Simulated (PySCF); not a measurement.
# C₄H₇BO: core binding energies at several levels of theory, part 2 of 4

PySCF 2.14.0. Atoms count from 0. Earlier steps stand in the parts before.

## 5. Core holes by ΔSCF: PBE0, X2C

Job settings and geometry (Å):

```
{"job": {"kind": "xps", "xc": "PBE0"}, "charge": 0, "multiplicity": 1}
B     -1.239108    -1.094784    -0.825311
C     -0.858736     0.305972    -0.295212
C     -1.769480     1.298957    -0.408094
O      0.257141     0.580829     0.442622
C      1.354251    -0.204328     0.343308
C      2.391634    -0.069345     1.167525
H     -2.196996    -1.172225    -1.553454
H     -0.648340    -2.097412    -0.505886
H     -2.684672     1.131001    -0.975475
H     -1.620425     2.267234     0.080070
H      1.339331    -0.938677    -0.469496
H      3.270678    -0.699685     1.035237
H      2.381066     0.668124     1.972671
```

Method: delta-SCF UKS PBE0, pcX-2 on the ionised atom, pcseg-1 elsewhere, spin-free X2C.

What it wrote:

```text
ground state, core basis on atom 0 (B), 150 functions
  cycle   1  E = -256.34971716  |g| = 4.41e-01
  cycle   2  E = -256.32901103  |g| = 5.58e-01
  cycle   3  E = -256.39150486  |g| = 7.38e-02
  cycle   4  E = -256.39259926  |g| = 2.08e-02
  cycle   5  E = -256.39268617  |g| = 9.53e-03
  cycle   6  E = -256.39270602  |g| = 3.22e-03
  cycle   7  E = -256.39270829  |g| = 6.38e-04
  cycle   8  E = -256.39270918  |g| = 1.93e-04
  E(ground) = -256.39237735 Eh
hole in B 1s of atom 0
  cycle   1  E = -248.78208677  |g| = 1.16e+00
  cycle   2  E = -247.34534188  |g| = 1.78e+00
  cycle   3  E = -249.03416845  |g| = 5.34e-01
  cycle   4  E = -249.20252478  |g| = 1.97e-01
  cycle   5  E = -249.21800913  |g| = 1.07e-01
  cycle   6  E = -249.22506960  |g| = 5.32e-02
  cycle   7  E = -249.22761031  |g| = 3.83e-02
  cycle   8  E = -249.23009697  |g| = 2.41e-02
  cycle   9  E = -249.23101705  |g| = 8.04e-03
  cycle  10  E = -249.23112982  |g| = 5.12e-03
  cycle  11  E = -249.23115360  |g| = 3.25e-03
  cycle  12  E = -249.23116755  |g| = 1.52e-03
  cycle  13  E = -249.23117126  |g| = 8.61e-04
  cycle  14  E = -249.23117192  |g| = 3.81e-04
  E(ion) = -249.23081680 Eh   <S^2> = 1.4528   hole on atom = 1.000   binding energy = 194.876 eV
ground state, core basis on atom 1 (C), 150 functions
  cycle   1  E = -256.40366527  |g| = 6.01e-02
  cycle   2  E = -256.40361867  |g| = 2.45e-02
  cycle   3  E = -256.40362578  |g| = 2.36e-02
  cycle   4  E = -256.40375452  |g| = 4.90e-03
  cycle   5  E = -256.40376028  |g| = 4.77e-04
  E(ground) = -256.40363605 Eh
hole in C 1s of atom 1
  cycle   1  E = -245.12251254  |g| = 1.52e+00
  cycle   2  E = -243.48820609  |g| = 2.24e+00
  cycle   3  E = -245.46958543  |g| = 6.01e-01
  cycle   4  E = -245.57509594  |g| = 4.41e-01
  cycle   5  E = -245.67505925  |g| = 1.70e-01
  cycle   6  E = -245.68817003  |g| = 6.20e-02
  cycle   7  E = -245.68984632  |g| = 2.15e-02
  cycle   8  E = -245.69010698  |g| = 7.41e-03
  cycle   9  E = -245.69019495  |g| = 4.47e-03
  cycle  10  E = -245.69026890  |g| = 3.22e-03
  cycle  11  E = -245.69037195  |g| = 2.54e-03
  cycle  12  E = -245.69041664  |g| = 1.23e-03
  cycle  13  E = -245.69041894  |g| = 2.89e-04
  E(ion) = -245.69032370 Eh   <S^2> = 0.8097   hole on atom = 1.000   binding energy = 291.524 eV
ground state, core basis on atom 2 (C), 150 functions
  cycle   1  E = -256.40034004  |g| = 6.08e-02
  cycle   2  E = -256.40012489  |g| = 3.54e-02
  cycle   3  E = -256.40012647  |g| = 3.48e-02
  cycle   4  E = -256.40044302  |g| = 4.65e-03
  cycle   5  E = -256.40044873  |g| = 5.21e-04
  cycle   6  E = -256.40044816  |g| = 1.64e-04
  E(ground) = -256.40035799 Eh
hole in C 1s of atom 2
  cycle   1  E = -245.15579454  |g| = 1.51e+00
  cycle   2  E = -243.99637916  |g| = 1.95e+00
  cycle   3  E = -245.56019262  |g| = 5.71e-01
  cycle   4  E = -245.69695025  |g| = 3.12e-01
  cycle   5  E = -245.74401001  |g| = 9.27e-02
  cycle   6  E = -245.74747220  |g| = 3.08e-02
  cycle   7  E = -245.74792406  |g| = 7.40e-03
  cycle   8  E = -245.74797477  |g| = 3.79e-03
  cycle   9  E = -245.74800014  |g| = 2.40e-03
  cycle  10  E = -245.74801515  |g| = 2.00e-03
  cycle  11  E = -245.74802347  |g| = 9.41e-04
  cycle  12  E = -245.74802602  |g| = 4.15e-04
  E(ion) = -245.74792997 Eh   <S^2> = 0.7978   hole on atom = 1.000   binding energy = 289.867 eV
ground state, core basis on atom 3 (O), 150 functions
  cycle   1  E = -256.42899941  |g| = 9.26e-02
  cycle   2  E = -256.42845385  |g| = 5.88e-02
  cycle   3  E = -256.42845271  |g| = 5.80e-02
  cycle   4  E = -256.42922308  |g| = 4.05e-03
  cycle   5  E = -256.42922613  |g| = 8.10e-04
  cycle   6  E = -256.42922661  |g| = 1.48e-04
  E(ground) = -256.42920700 Eh
hole in O 1s of atom 3
  cycle   1  E = -235.80551679  |g| = 2.24e+00
  cycle   2  E = -235.20987397  |g| = 2.27e+00
  cycle   3  E = -236.50412106  |g| = 5.38e-01
  cycle   4  E = -236.55153700  |g| = 4.07e-01
  cycle   5  E = -236.63789623  |g| = 4.71e-02
  cycle   6  E = -236.63873143  |g| = 9.69e-03
  cycle   7  E = -236.63878290  |g| = 3.15e-03
  cycle   8  E = -236.63878699  |g| = 1.74e-03
  cycle   9  E = -236.63878869  |g| = 4.62e-04
  E(ion) = -236.63874629 Eh   <S^2> = 0.7585   hole on atom = 1.000   binding energy = 538.526 eV
ground state, core basis on atom 4 (C), 150 functions
  cycle   1  E = -256.40294862  |g| = 7.96e-02
  cycle   2  E = -256.40212186  |g| = 8.75e-02
  cycle   3  E = -256.40339287  |g| = 2.35e-02
  cycle   4  E = -256.40347130  |g| = 1.07e-02
  cycle   5  E = -256.40350110  |g| = 8.84e-04
  cycle   6  E = -256.40350138  |g| = 1.93e-04
  E(ground) = -256.40335170 Eh
hole in C 1s of atom 4
  cycle   1  E = -245.12174613  |g| = 1.52e+00
  cycle   2  E = -244.42369374  |g| = 1.86e+00
  cycle   3  E = -245.61812732  |g| = 3.79e-01
  cycle   4  E = -245.65920951  |g| = 2.16e-01
  cycle   5  E = -245.68101713  |g| = 7.77e-02
  cycle   6  E = -245.68360244  |g| = 1.92e-02
  cycle   7  E = -245.68384407  |g| = 6.45e-03
  cycle   8  E = -245.68392912  |g| = 5.24e-03
  cycle   9  E = -245.68401374  |g| = 3.14e-03
  cycle  10  E = -245.68407659  |g| = 1.57e-03
  cycle  11  E = -245.68408939  |g| = 8.59e-04
  cycle  12  E = -245.68409045  |g| = 3.43e-04
  E(ion) = -245.68395394 Eh   <S^2> = 0.8044   hole on atom = 1.000   binding energy = 291.690 eV
ground state, core basis on atom 5 (C), 150 functions
  cycle   1  E = -256.40095386  |g| = 5.96e-02
  cycle   2  E = -256.40082321  |g| = 2.89e-02
  cycle   3  E = -256.40078155  |g| = 3.16e-02
  cycle   4  E = -256.40102778  |g| = 3.91e-03
  cycle   5  E = -256.40103113  |g| = 3.40e-04
  E(ground) = -256.40081712 Eh
hole in C 1s of atom 5
  cycle   1  E = -245.19121059  |g| = 1.51e+00
  cycle   2  E = -244.55577067  |g| = 1.75e+00
  cycle   3  E = -245.66925395  |g| = 4.46e-01
  cycle   4  E = -245.72272502  |g| = 3.14e-01
  cycle   5  E = -245.76245363  |g| = 5.55e-02
  cycle   6  E = -245.76354983  |g| = 1.92e-02
  cycle   7  E = -245.76373746  |g| = 5.92e-03
  cycle   8  E = -245.76376039  |g| = 3.46e-03
  cycle   9  E = -245.76377241  |g| = 1.40e-03
  cycle  10  E = -245.76377619  |g| = 7.43e-04
  cycle  11  E = -245.76377653  |g| = 2.63e-04
  E(ion) = -245.76355399 Eh   <S^2> = 0.7720   hole on atom = 1.000   binding energy = 289.455 eV
```

Run time: 36 s. Hardware: 1 thread of Arm Neoverse V2, shared host; peak memory 0.58 GiB.

The holes in one table. −ε is the ground-state orbital energy:

| hole | stands for | environment | ΔSCF (eV) | −ε (eV) | ⟨S²⟩ |
| --- | --- | --- | --- | --- | --- |
| B1s on B0 | B0 | boron bonded to C, 2 H | 194.88 (doubtful) | 185.0 | 1.453 |
| C1s on C1 | C1 | alkene carbon bearing oxygen | 291.52 | 280.0 | 0.810 |
| C1s on C2 | C2 | β carbon of an enol-ether or enamine type C=C | 289.87 | 279.0 | 0.798 |
| O1s on O3 | O3 | ether oxygen | 538.53 | 524.4 | 0.758 |
| C1s on C4 | C4 | alkene carbon bearing oxygen | 291.69 | 280.0 | 0.804 |
| C1s on C5 | C5 | β carbon of an enol-ether or enamine type C=C | 289.45 | 278.0 | 0.772 |

Doubtful: the ion did not converge, its hole moved, or its ⟨S²⟩ is well above 0.75.

## 6. X-ray photoelectron lines: PBE, X2C

Same as in step 5 but for these lines:

```diff
@@ -1,2 +1,2 @@
-{"job": {"kind": "xps", "xc": "PBE0"}, "charge": 0, "multiplicity": 1}
+{"job": {"kind": "xps", "xc": "PBE"}, "charge": 0, "multiplicity": 1}
 B     -1.239108    -1.094784    -0.825311
```

With the program's defaults for keys left out, this is: delta-SCF UKS PBE, pcX-2 on the ionised atom, pcseg-1 elsewhere, spin-free X2C.

What it wrote:

```text
ground state, core basis on atom 0 (B), 150 functions
  cycle   1  E = -256.30190086  |g| = 5.50e-01
  cycle   2  E = -256.17925026  |g| = 9.28e-01
  cycle   3  E = -256.36675656  |g| = 1.93e-01
  cycle   4  E = -256.37430922  |g| = 7.05e-02
  cycle   5  E = -256.37499267  |g| = 4.91e-02
  cycle   6  E = -256.37576898  |g| = 6.32e-03
  cycle   7  E = -256.37577720  |g| = 3.48e-03
  cycle   8  E = -256.37578215  |g| = 1.45e-03
  cycle   9  E = -256.37578156  |g| = 1.99e-04
  E(ground) = -256.37531498 Eh
hole in B 1s of atom 0
  cycle   1  E = -248.77801762  |g| = 1.17e+00
  cycle   2  E = -246.74844719  |g| = 2.10e+00
  cycle   3  E = -249.01781474  |g| = 5.78e-01
  cycle   4  E = -248.46137244  |g| = 9.00e-01
  cycle   5  E = -249.14253000  |g| = 3.24e-01
  cycle   6  E = -249.17889960  |g| = 2.30e-01
  cycle   7  E = -249.15765794  |g| = 2.95e-01
  cycle   8  E = -249.19622519  |g| = 2.04e-01
  cycle   9  E = -249.21332776  |g| = 1.52e-01
  cycle  10  E = -249.21190239  |g| = 1.51e-01
  cycle  11  E = -249.22607001  |g| = 9.22e-02
  cycle  12  E = -249.23090477  |g| = 5.27e-02
  cycle  13  E = -249.23299218  |g| = 2.24e-02
  cycle  14  E = -249.23338700  |g| = 3.56e-03
  cycle  15  E = -249.23337201  |g| = 5.27e-03
  cycle  16  E = -249.23339177  |g| = 2.05e-03
  cycle  17  E = -249.23339622  |g| = 2.12e-04
  E(ion) = -249.23290363 Eh   <S^2> = 1.3794   hole on atom = 1.000   binding energy = 194.355 eV
ground state, core basis on atom 1 (C), 150 functions
  cycle   1  E = -256.38568354  |g| = 7.48e-02
  cycle   2  E = -256.38533168  |g| = 4.45e-02
  cycle   3  E = -256.38500466  |g| = 5.52e-02
  cycle   4  E = -256.38568137  |g| = 2.19e-02
  cycle   5  E = -256.38582009  |g| = 1.78e-03
  cycle   6  E = -256.38582100  |g| = 6.11e-04
  cycle   7  E = -256.38582082  |g| = 1.37e-04
  E(ground) = -256.38563848 Eh
hole in C 1s of atom 1
  cycle   1  E = -245.11861940  |g| = 1.53e+00
  cycle   2  E = -241.80071029  |g| = 2.85e+00
  cycle   3  E = -245.15910760  |g| = 9.16e-01
  cycle   4  E = -245.02342372  |g| = 9.26e-01
  cycle   5  E = -245.60438027  |g| = 3.65e-01
  cycle   6  E = -245.64281957  |g| = 3.23e-01
  cycle   7  E = -245.68644508  |g| = 6.26e-02
  cycle   8  E = -245.68773071  |g| = 4.58e-02
  cycle   9  E = -245.68886636  |g| = 7.42e-03
  cycle  10  E = -245.68890258  |g| = 2.17e-03
  cycle  11  E = -245.68891022  |g| = 9.60e-04
  cycle  12  E = -245.68891606  |g| = 6.20e-04
  cycle  13  E = -245.68891755  |g| = 3.89e-04
  E(ion) = -245.68876588 Eh   <S^2> = 0.7749   hole on atom = 1.000   binding energy = 291.077 eV
ground state, core basis on atom 2 (C), 150 functions
  cycle   1  E = -256.38285811  |g| = 7.60e-02
  cycle   2  E = -256.38153908  |g| = 7.15e-02
  cycle   3  E = -256.38096305  |g| = 8.24e-02
  cycle   4  E = -256.38296842  |g| = 1.69e-02
  cycle   5  E = -256.38303278  |g| = 2.62e-03
  cycle   6  E = -256.38303536  |g| = 9.31e-04
  cycle   7  E = -256.38303445  |g| = 2.17e-04
  E(ground) = -256.38289670 Eh
hole in C 1s of atom 2
  cycle   1  E = -245.15232399  |g| = 1.52e+00
  cycle   2  E = -243.23752011  |g| = 2.31e+00
  cycle   3  E = -245.44430104  |g| = 7.15e-01
  cycle   4  E = -245.36568257  |g| = 7.46e-01
  cycle   5  E = -245.71808950  |g| = 1.89e-01
  cycle   6  E = -245.72827126  |g| = 2.02e-01
  cycle   7  E = -245.74306704  |g| = 6.56e-02
  cycle   8  E = -245.74670156  |g| = 2.08e-02
  cycle   9  E = -245.74687484  |g| = 8.46e-03
  cycle  10  E = -245.74691197  |g| = 2.81e-03
  cycle  11  E = -245.74691674  |g| = 7.91e-04
  cycle  12  E = -245.74691697  |g| = 3.79e-04
  E(ion) = -245.74676159 Eh   <S^2> = 0.7840   hole on atom = 1.000   binding energy = 289.424 eV
ground state, core basis on atom 3 (O), 150 functions
  cycle   1  E = -256.41007143  |g| = 1.16e-01
  cycle   2  E = -256.40726151  |g| = 1.15e-01
  cycle   3  E = -256.40646013  |g| = 1.23e-01
  cycle   4  E = -256.41029494  |g| = 2.20e-02
  cycle   5  E = -256.41041742  |g| = 2.06e-03
  cycle   6  E = -256.41041769  |g| = 1.65e-03
  cycle   7  E = -256.41041929  |g| = 3.69e-04
  E(ground) = -256.41036346 Eh
hole in O 1s of atom 3
  cycle   1  E = -235.79250432  |g| = 2.26e+00
  cycle   2  E = -234.06588513  |g| = 2.89e+00
  cycle   3  E = -236.14530982  |g| = 9.39e-01
  cycle   4  E = -236.26411979  |g| = 7.99e-01
  cycle   5  E = -236.61989883  |g| = 1.30e-01
  cycle   6  E = -236.62610379  |g| = 5.09e-02
  cycle   7  E = -236.62750201  |g| = 2.24e-02
  cycle   8  E = -236.62774408  |g| = 9.44e-03
  cycle   9  E = -236.62778814  |g| = 1.52e-03
  cycle  10  E = -236.62778900  |g| = 2.81e-04
  E(ion) = -236.62771076 Eh   <S^2> = 0.7568   hole on atom = 1.000   binding energy = 538.313 eV
ground state, core basis on atom 4 (C), 150 functions
  cycle   1  E = -256.38505924  |g| = 9.32e-02
  cycle   2  E = -256.38249517  |g| = 1.31e-01
  cycle   3  E = -256.38520439  |g| = 4.79e-02
  cycle   4  E = -256.38527782  |g| = 3.84e-02
  cycle   5  E = -256.38571288  |g| = 3.30e-03
  cycle   6  E = -256.38571589  |g| = 8.12e-04
  cycle   7  E = -256.38571582  |g| = 4.23e-04
  E(ground) = -256.38549648 Eh
hole in C 1s of atom 4
  cycle   1  E = -245.12040761  |g| = 1.53e+00
  cycle   2  E = -241.92766648  |g| = 2.85e+00
  cycle   3  E = -244.95606391  |g| = 1.06e+00
  cycle   4  E = -245.45987971  |g| = 6.14e-01
  cycle   5  E = -245.63260887  |g| = 2.93e-01
  cycle   6  E = -245.65937907  |g| = 2.08e-01
  cycle   7  E = -245.68212224  |g| = 5.09e-02
  cycle   8  E = -245.68266781  |g| = 3.75e-02
  cycle   9  E = -245.68335980  |g| = 7.13e-03
  cycle  10  E = -245.68339571  |g| = 2.75e-03
  cycle  11  E = -245.68340253  |g| = 1.26e-03
  cycle  12  E = -245.68340481  |g| = 5.62e-04
  cycle  13  E = -245.68340504  |g| = 2.86e-04
  E(ion) = -245.68319965 Eh   <S^2> = 0.7741   hole on atom = 1.000   binding energy = 291.224 eV
ground state, core basis on atom 5 (C), 150 functions
  cycle   1  E = -256.38354504  |g| = 7.46e-02
  cycle   2  E = -256.38282698  |g| = 5.62e-02
  cycle   3  E = -256.38236555  |g| = 6.92e-02
  cycle   4  E = -256.38364821  |g| = 1.04e-02
  cycle   5  E = -256.38367231  |g| = 1.92e-03
  cycle   6  E = -256.38367194  |g| = 9.55e-04
  cycle   7  E = -256.38367248  |g| = 1.50e-04
  E(ground) = -256.38336959 Eh
hole in C 1s of atom 5
  cycle   1  E = -245.18638861  |g| = 1.52e+00
  cycle   2  E = -243.65450850  |g| = 2.19e+00
  cycle   3  E = -245.52861315  |g| = 6.49e-01
  cycle   4  E = -245.62562286  |g| = 5.29e-01
  cycle   5  E = -245.75046803  |g| = 1.38e-01
  cycle   6  E = -245.75740591  |g| = 7.24e-02
  cycle   7  E = -245.75983034  |g| = 2.50e-02
  cycle   8  E = -245.76007226  |g| = 9.67e-03
  cycle   9  E = -245.76012094  |g| = 2.39e-03
  cycle  10  E = -245.76012385  |g| = 5.91e-04
  cycle  11  E = -245.76012454  |g| = 3.00e-04
  E(ion) = -245.75980597 Eh   <S^2> = 0.7659   hole on atom = 1.000   binding energy = 289.082 eV
```

Run time: 21 s. Hardware: 1 thread of Arm Neoverse V2, shared host; peak memory 0.58 GiB.

Binding energies by hole, beside the orbital energy of the ground state; the difference holds orbital relaxation and, for a density functional, its self-interaction error:

```csv
hole,stands for,environment,ΔSCF (eV),−ε (eV),⟨S²⟩
B1s on B0,B0,"boron bonded to C, 2 H",194.35 (doubtful),177.4,1.379
C1s on C1,C1,alkene carbon bearing oxygen,291.08,270.7,0.775
C1s on C2,C2,β carbon of an enol-ether or enamine type C=C,289.42,269.7,0.784
O1s on O3,O3,ether oxygen,538.31,512.0,0.757
C1s on C4,C4,alkene carbon bearing oxygen,291.22,270.7,0.774
C1s on C5,C5,β carbon of an enol-ether or enamine type C=C,289.08,268.8,0.766
```

Doubtful: the ion did not converge, its hole moved, or its ⟨S²⟩ is well above 0.75.

(Continued in part 3 of 4.)
